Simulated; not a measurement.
# HBr2 (doublet): inputs that go wrong at distance Br1–H2 along a hydrogen transfer = 2.006 Å

2 inputs are run for HBr2 (doublet) as typed; the log has to tell whether the result can be used and what must change.

Method: the settings change from run to run; program: unnamed code, Gaussian basis.

17 further runs of the same task are left out: 1 for a mislabelled method, 15 that didn't finish, 1 set aside as unsound or not needed.

## Step 1: What is computed

The geometry derives from fragments relaxed apart (PBE0/def2-TZVP) and kept rigid, so it is no stationary point. A hydrogen atom is moved between rigid fragments. No spin-orbit coupling is included. The filled d shell of Br may be among the frozen orbitals whatever the setting's name suggests; the logs give the count.

3 atoms, charge 0, spin multiplicity 2.

Atoms are counted from 1 here; the program's logs count them from 0.

Bond lengths: H2–Br3 1.764 Å.

Geometry (Å):

| atom | x (Å) | y (Å) | z (Å) |
| --- | --- | --- | --- |
| Br1 | 0.00000 | 0.00000 | -1.92533 |
| H2 | 0.00000 | 0.00000 | 0.08067 |
| Br3 | 0.00000 | 0.00000 | 1.84467 |

## Step 2: Input 1

Contents of in.yaml:

```yaml
crystal:
  periodic: [false, false, false]
  atoms:
    - {symbol: Br, position_ang: [0.000000, 0.000000, -1.925333]}
    - {symbol: H, position_ang: [0.000000, 0.000000, 0.080667]}
    - {symbol: Br, position_ang: [0.000000, 0.000000, 1.844667]}
basis:
  gaussian: {orbitals: STO-3G}
magnetization: {spin_polarized: false, initial_magnetization: 1}
correlation: {method: sc_nevpt2, electrons: valence, active_space: {window: {electrons: 3, orbitals: 3}, places: [1, 2]}}
```

Run with:

```console
$ dft run in.yaml --threads 1 --pin off --events-out ev --progress --plain --max-ram 2393MiB
```

Output:

```text
Error: invalid value for `correlation.active_space`: name one of window, places and ras
```

Wall time 0.03 s (1 thread of Arm Neoverse V1, shared host).

**Diagnosis.** The run was refused. The active space is defined twice. Fix: keep one definition.

## Step 3: Input 2

Contents of in.yaml:

```yaml
crystal:
  periodic: [false, false, false]
  atoms:
    - {symbol: Br, position_ang: [0.000000, 0.000000, -1.925333]}
    - {symbol: H, position_ang: [0.000000, 0.000000, 0.080667]}
    - {symbol: Br, position_ang: [0.000000, 0.000000, 1.844667]}
basis:
  gaussian: {orbitals: STO-3G}
magnetization: {spin_polarized: false, initial_magnetization: 1}
hamiltonian: {xc: {name: PBE0}, pseudopotentials: {relativity: none}}
correlation: {method: full_ci, electrons: all}
accuracy: high
scf: {lower_state_search: off}
```

Same command.

Output:

```text
Error: YAML parse error: error: line 11 column 23: unknown variant `full_ci`, expected one of mp2, rpa, ccsd, ccsd_t, bccd, bccd_t, ccsdt, ccsdt_q, ccsdt_q_b, ccsdtq, fci, sc_nevpt2, fic_nevpt4_sd, fic_mrcisd_q, fic_mrcisd_q_relaxed
  --> <input>:11:23
   |
 9 | magnetization: {spin_polarized: false, initial_magnetization: 1}
10 | hamiltonian: {xc: {name: PBE0}, pseudopotentials: {relativity: none}}
11 | correlation: {method: full_ci, electrons: all}
   |                       ^ unknown variant `full_ci`, expected one of mp2, rpa, ccsd, ccsd_t, bccd, bccd_t, ccsdt, ccsdt_q, ccsdt_q_b, ccsdtq, fci, sc_nevpt2, fic_nevpt4_sd, fic_mrcisd_q, fic_mrcisd_q_relaxed
12 | accuracy: high
13 | scf: {lower_state_search: off}
   |
```

Run time: 0.03 s. Hardware: 1 thread of Arm Neoverse V1, shared host.

**Diagnosis.** The run was refused. The method's name isn't one that the program knows. Cure: name one from the list in the message.

## Step 4: Summary

| input | level | ended | cause | time |
| --- | --- | --- | --- | --- |
| 1 | NEVPT2(3,3)/STO-3G | refused | the active space is defined twice | 0.03 s |
| 2 | 'full_ci'/STO-3G | refused | the method's name isn't one that the program knows | 0.03 s |

2 refused.
